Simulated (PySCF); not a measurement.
# [CoS2]-: structure of the singlet

Aim: relax [CoS2]- as a singlet from a B3LYP minimum start, check by its vibrations whether the end is a minimum, and collect its spectrum and constants.

The runs use PySCF 2.14.0; B3LYP, basis Co def2-SVPD, S def2-SVPD, no relativity, density fitting.

## Step 1: The system as given

3 atoms, charge -1, spin multiplicity 1.

Bond lengths: Co1–S2 1.994 Å, Co1–S3 1.994 Å. Angles: S2–Co1–S3 144.5°.

Z-matrix (Å, degrees; charge -1 multiplicity 1):
```
Co
S  1 1.9935
S  1 1.9935 2 144.48
```

## Step 2: Finding the electronic state

The steps below are one call of a driver around PySCF. For each, scf.py gives the equivalent set-up of the SCF; relaxations use the driver's own optimiser. After this first run the driver tries any further starts and a stability analysis.

scf.py

```python
from pyscf import gto, scf, dft
mol = gto.M(atom='''
Co     0.000000     0.000000    -0.316418
S      1.898526    -0.000000     0.291619
S     -1.898526     0.000000     0.291619''',
    basis={'Co': 'def2-SVPD', 'S': 'def2-SVPD'},
    charge=-1, spin=0)
mf = dft.RKS(mol, xc='B3LYP')
mf.grids.atom_grid = (50, 194)
aux = {'Co': 'def2-universal-JKFIT', 'S': 'def2-universal-JKFIT'}
mf = mf.density_fit(auxbasis=aux)
mf.conv_tol = 1e-08
mf.diis_space = 10
mf.max_cycle = 60
mf.init_guess = 'minao'
mf.verbose = 4
mf.kernel()
```

Run with:

```sh
> OMP_NUM_THREADS=2 python axn.py task.json out
```

Standard output, shortened:

```text
[... the frontier levels of the middle cycles are left out ...]
init E= -2178.00781868137
  HOMO = 0.038165383470969  LUMO = 0.0451080485089932  gap/eV = 0.18892
cycle= 1 E= -2159.20617428377  delta_E= 18.8  |g|=  5.5  |ddm|=  120
  HOMO = -1.43709471686298  LUMO = -1.43270832124543  gap/eV = 0.11936
cycle= 2 E= -2148.0309088973  delta_E= 11.2  |g|= 6.46  |ddm|=  119
  HOMO = -0.464523835494975  LUMO = -0.461364862178958  gap/eV = 0.08596
cycle= 3 E= -2174.1464359582  delta_E= -26.1  |g|= 4.47  |ddm|= 18.4
cycle= 4 E= -2175.59056135348  delta_E= -1.44  |g|= 3.75  |ddm|= 2.54
cycle= 5 E= -2174.59064671087  delta_E=    1  |g|= 4.34  |ddm|= 1.39
cycle= 6 E= -2175.13723784568  delta_E= -0.547  |g|=  4.2  |ddm|= 1.11
cycle= 7 E= -2175.25012856621  delta_E= -0.113  |g|= 4.14  |ddm|= 0.235
cycle= 8 E= -2175.29842568128  delta_E= -0.0483  |g|= 4.12  |ddm|= 0.158
cycle= 9 E= -2175.37519623402  delta_E= -0.0768  |g|= 4.09  |ddm|= 0.233
cycle= 10 E= -2174.75425994536  delta_E= 0.621  |g|= 4.25  |ddm|= 1.21
cycle= 11 E= -2174.40149057848  delta_E= 0.353  |g|= 4.28  |ddm|=  2.4
cycle= 12 E= -2154.48123898184  delta_E= 19.9  |g|= 5.31  |ddm|=  247
cycle= 13 E= -2175.14394006624  delta_E= -20.7  |g|= 4.19  |ddm|=  247
cycle= 14 E= -2174.17834092386  delta_E= 0.966  |g|= 4.52  |ddm|= 0.739
[... 31 cycles left out ...]
cycle= 46 E= -2177.75218220882  delta_E= -27.5  |g|=  1.8  |ddm|= 43.7
cycle= 47 E= -2176.87974867585  delta_E= 0.872  |g|=    3  |ddm|= 17.6
cycle= 48 E= -2178.76578467454  delta_E= -1.89  |g|= 0.64  |ddm|= 16.3
cycle= 49 E= -2178.83363555574  delta_E= -0.0679  |g|= 0.407  |ddm|= 0.847
cycle= 50 E= -2178.86623426265  delta_E= -0.0326  |g|= 0.248  |ddm|= 0.29
cycle= 51 E= -2178.86930456598  delta_E= -0.00307  |g|= 0.197  |ddm|= 0.122
cycle= 52 E= -2178.87205035595  delta_E= -0.00275  |g|= 0.162  |ddm|= 0.106
cycle= 53 E= -2178.87721269539  delta_E= -0.00516  |g|= 0.0245  |ddm|=  0.1
cycle= 54 E= -2178.87728694076  delta_E= -7.42e-05  |g|= 0.0227  |ddm|= 0.0327
cycle= 55 E= -2178.87735841618  delta_E= -7.15e-05  |g|= 0.00969  |ddm|= 0.019
cycle= 56 E= -2178.87737545039  delta_E= -1.7e-05  |g|= 0.000574  |ddm|= 0.00896
cycle= 57 E= -2178.87737554612  delta_E= -9.57e-08  |g|= 0.000466  |ddm|= 0.00148
cycle= 58 E= -2178.87737559252  delta_E= -4.64e-08  |g|= 0.000121  |ddm|= 0.000466
cycle= 59 E= -2178.8773755974  delta_E= -4.89e-09  |g|= 3.24e-05  |ddm|= 0.000204
  HOMO = -0.0585395472859904  LUMO = 0.0353549456846221  gap/eV = 2.55500
Extra cycle  E= -2178.87737559078  delta_E= 6.62e-09  |g|= 0.000215  |ddm|= 0.000172
converged SCF energy = -2178.87737559078
```

This step, with its further starts and checks, ran for 26 s (2 threads of Arm Neoverse N1, shared host).

Where DIIS stalls, the driver goes on with a level shift of 0.3 Eh and then with a second-order solver.

No lower closed-shell solution turned up in the test of internal stability.

## Step 3: Relaxation: B3LYP minimum start, singlet

The program finds C2v symmetry in the start, which this walk keeps. The walk stops when the largest gradient is under 0.0003 Eh/bohr and the energy has settled too.

Changes to scf.py since step 2:

```diff
@@ -3,3 +3,3 @@
-Co     0.000000     0.000000    -0.316418
-S      1.898526    -0.000000     0.291619
-S     -1.898526     0.000000     0.291619''',
+Co     0.000000     0.000000    -0.316416
+S      1.898526     0.000000     0.291621
+S     -1.898526     0.000000     0.291621''',
@@ -15 +14,0 @@
-mf.init_guess = 'minao'
```

Steps of the walk:

```
step   energy (Eh)  change (kJ/mol)  largest symmetric gradient (Eh/bohr)
   0  -2178.877376             0.00                               0.00011
```

The walk took 1.6 s.

End point (C2v, 0 steps, 0.0 kJ/mol gained): Co–S 1.994 Å (×2); S–Co–S 144.5°.

## Step 4: Frequencies

On the finer grid the gradient is checked again; gradients at displacements of ±0.02 bohr then give force constants and infrared intensities.

Changes to scf.py since step 3:

```diff
@@ -9 +9 @@
-mf.grids.atom_grid = (50, 194)
+mf.grids.atom_grid = (75, 302)
@@ -12 +12 @@
-mf.conv_tol = 1e-08
+mf.conv_tol = 1e-10
```

This SCF starts from the last density.

SCF at the final geometry:

```text
init E= -2178.87733443835
  HOMO = -0.0585862812273445  LUMO = 0.0353024923990262  gap/eV = 2.55484
cycle= 1 E= -2178.87733443822  delta_E= 1.34e-10  |g|= 3.13e-05  |ddm|= 2.56e-05
  HOMO = -0.0585797077868877  LUMO = 0.0353101525675505  gap/eV = 2.55487
cycle= 2 E= -2178.8773344275  delta_E= 1.07e-08  |g|= 0.000259  |ddm|= 0.000176
  HOMO = -0.0585856216573575  LUMO = 0.0353032475145483  gap/eV = 2.55485
cycle= 3 E= -2178.87733443839  delta_E= -1.09e-08  |g|= 2.01e-06  |ddm|= 0.000156
  HOMO = -0.0585856076729687  LUMO = 0.0353032610142634  gap/eV = 2.55485
cycle= 4 E= -2178.8773344384  delta_E= -8.64e-12  |g|= 1.64e-06  |ddm|= 3.7e-06
  HOMO = -0.0585854979014044  LUMO = 0.0353033764812771  gap/eV = 2.55485
Extra cycle  E= -2178.87733443842  delta_E= -1.59e-11  |g|= 3.07e-06  |ddm|= 1.51e-05
converged SCF energy = -2178.87733443842
```

The whole step took 76 s.

Geometry: C2v; Co–S 1.994 Å (×2); S–Co–S 144.5°.

Modes, for the most abundant isotopes:

| symmetry | ω (cm⁻¹) | IR (km/mol) | μ (u) |
| --- | --- | --- | --- |
| a1 | 93 | 3.1 | 39.23 |
| a1 | 442 | 12.0 | 33.76 |
| b2 | 560 | 244 | 41.36 |

All wavenumbers are real: a minimum.

Properties at this point:

```
Dipole moment about the centre of mass                          : 1.21 D
Highest occupied level                                          : -1.59 eV
Lowest empty level                                              : 0.96 eV
Rotational constants                                            : 1.487, 0.07314, 0.06971 cm⁻¹
Zero-point energy                                               : 6.5 kJ/mol
Principal polarisabilities                                      : 70.0, 80.7, 209.0 bohr³
Principal traceless quadrupole moments about the centre of mass : -17.23, 7.70, 9.53 D Å
Entropy at 298.15 K and 1 bar                                   : 287.8 J/(mol K)
Heat capacity Cp at 298.15 K                                    : 51.9 J/(mol K)
Enthalpy at 298.15 K above 0 K                                  : 13.07 kJ/mol
Rotational symmetry number                                      : 2
```

Charges (e) and bond orders:

| atom | Mulliken | Löwdin | polar tensor | Mayer order to Co1 |
| --- | --- | --- | --- | --- |
| Co1 | 0.28 | 0.02 | 0.75 | – |
| S2,3 | -0.64 | -0.51 | -0.88 | 1.82 |

Mulliken populations on Co1: s 6.75, p 12.49, d 7.48, f 0.00.

## Step 5: The broken-symmetry singlet

A stability analysis found the closed shell of the lowest minimum unstable towards spin polarisation, so the unrestricted solution is followed.

The program finds C2v symmetry in the start, which may break.

Changes to scf.py since step 4:

```diff
@@ -8,2 +8,2 @@
-mf = dft.RKS(mol, xc='B3LYP')
-mf.grids.atom_grid = (75, 302)
+mf = dft.UKS(mol, xc='B3LYP')
+mf.grids.atom_grid = (50, 194)
@@ -12 +12 @@
-mf.conv_tol = 1e-10
+mf.conv_tol = 1e-08
```

The optimiser's trace:

```
step   energy (Eh)  change (kJ/mol)  largest gradient (Eh/bohr)
   0  -2178.893615             0.00                     0.01923
   1  -2178.895452            -4.82                     0.00925
   2  -2178.896223            -6.85                     0.00286
   3  -2178.896435            -7.40                     0.00403
   4  -2178.896721            -8.16                     0.00450
   5  -2178.896975            -8.82                     0.00425
   6  -2178.897363            -9.84                     0.00373
   7  -2178.897660           -10.62                     0.00149
   8  -2178.897752           -10.86                     0.00104
   9  -2178.897783           -10.94                     0.00031
  10  -2178.897790           -10.96                     0.00111
  11  -2178.897797           -10.98                     0.00009
  12  -2178.897798           -10.98                     0.00004
```

The walk took 67 s.

After 12 steps and 11.0 kJ/mol it ends at D∞h: Co–S 2.079 Å (×2); S–Co–S 179.4°.

## Step 6: Is it a minimum? Harmonic modes

As before: finer grid, then central differences.

Changes to scf.py since step 5:

```diff
@@ -3,3 +3,3 @@
-Co     0.000000     0.000000    -0.316416
-S      1.898526     0.000000     0.291621
-S     -1.898526     0.000000     0.291621''',
+Co    -0.000000     0.000000     0.000000
+S      2.078504    -0.000000     0.000016
+S     -2.078504     0.000000    -0.000016''',
@@ -9 +9 @@
-mf.grids.atom_grid = (50, 194)
+mf.grids.atom_grid = (75, 302)
@@ -12 +12 @@
-mf.conv_tol = 1e-08
+mf.conv_tol = 1e-10
```

Log of the central SCF (cycles and frontier levels):

```text
init E= -2178.89785631143
[... the frontier-level lines of each cycle are left out ...]
cycle= 1 E= -2178.89785631124  delta_E= 1.95e-10  |g|= 2.31e-05  |ddm|= 1.8e-05
cycle= 2 E= -2178.89785630446  delta_E= 6.77e-09  |g|= 0.000136  |ddm|= 0.000101
cycle= 3 E= -2178.89785631143  delta_E= -6.96e-09  |g|= 3.82e-06  |ddm|= 8.52e-05
cycle= 4 E= -2178.89785631144  delta_E= -1.27e-11  |g|= 7.28e-07  |ddm|= 4.66e-06
Extra cycle  E= -2178.89785631144  delta_E= -5.91e-12  |g|= 1.07e-06  |ddm|= 3.78e-06
converged SCF energy = -2178.89785631144  <S^2> = 1.43561  2S+1 = 2.5966209
```

The whole step ran for 66 s (2 threads of Arm Neoverse N1, shared host).

Geometry: D∞h; Co–S 2.079 Å (×2); S–Co–S 180.0°.

Modes, for the most abundant isotopes:

| ω (cm⁻¹) | IR (km/mol) | type |
| --- | --- | --- |
| 34 | 10.2 | bend |
| 34 | 10.2 | bend |
| 348 | 0.0 | stretch |
| 505 | 42.6 | stretch |

Every mode is real; the point is a minimum.

The SCF density has lower symmetry than the nuclear frame, so the modes carry no labels; pairs that should be degenerate can split.

Properties at this point:

```yaml
Dipole_moment_about_the_centre_of_mass: 0.00 D
Highest_occupied_level: -1.80 eV
Lowest_empty_level: 0.33 eV
Rotational_constants: 0.06102 cm⁻¹
Zero-point_energy: 5.5 kJ/mol
Principal_polarisabilities: 72.0, 72.1, 227.5 bohr³
Principal_traceless_quadrupole_moments_about_the_centre_of_mass: -24.42, 12.21, 12.22 D Å
Entropy_at_298.15_K_and_1_bar: 293.3 J/(mol K)
Heat_capacity_Cp_at_298.15_K: 57.5 J/(mol K)
Enthalpy_at_298.15_K_above_0_K: 14.77 kJ/mol
Rotational_symmetry_number: 2
Spin_squared_⟨S²⟩: 1.436
```

Charges (e) and bond orders:

```
atom  Mulliken  Löwdin  polar tensor  spin (Mulliken)  Mayer order to Co1
 Co1      0.42    0.16          0.28            -1.36                   –
S2,3     -0.71   -0.58         -0.64             0.68                1.39
```

Mulliken populations on Co1: s 6.85, p 12.41, d 7.33, f 0.00.

## Step 7: The points found, side by side

| spin | group | bonds | imaginary modes (cm⁻¹) | ΔE (kJ/mol) | with zero-point energy |
| --- | --- | --- | --- | --- | --- |
| broken-symmetry (Ms = 0) | D∞h (density of lower symmetry) | Co–S 2.079 Å (×2) | none | 0.0 | 0.0 |
| singlet | C2v | Co–S 1.994 Å (×2) | none | 53.9 | 54.9 |

## Step 8: Outcome

| quantity | value |
| --- | --- |
| minimum | broken-symmetry (Ms = 0), D∞h |
| geometry | Co–S 2.079 Å (×2); S–Co–S 180.0° |
| wavenumbers (cm⁻¹) | 34, 34, 348, 505 |
| dipole moment (centre of mass) | 0.00 D |
| highest occupied, lowest empty level (either spin) | -1.80, 0.33 eV |
| polar-tensor charge of Co1 | +0.28 e |
| zero-point energy | 5.5 kJ/mol |
| entropy at 298.15 K | 293.3 J/(mol K) |
| ⟨S²⟩ | 1.436 |

In words: From C2v at the start the molecule goes to a D∞h minimum. The determinant is spin-contaminated (⟨S²⟩ = 1.44 against 0.00), so it is no pure spin state. In the infrared the band at 505 cm⁻¹ (stretch) leads. Only this shape and spin were tried, so other structures or states may lie lower. The determinant is spin-contaminated (⟨S²⟩ = 1.44, pure value 0.00). The SCF density has lower symmetry than the nuclear frame.

The search up to here took 4.6 min.
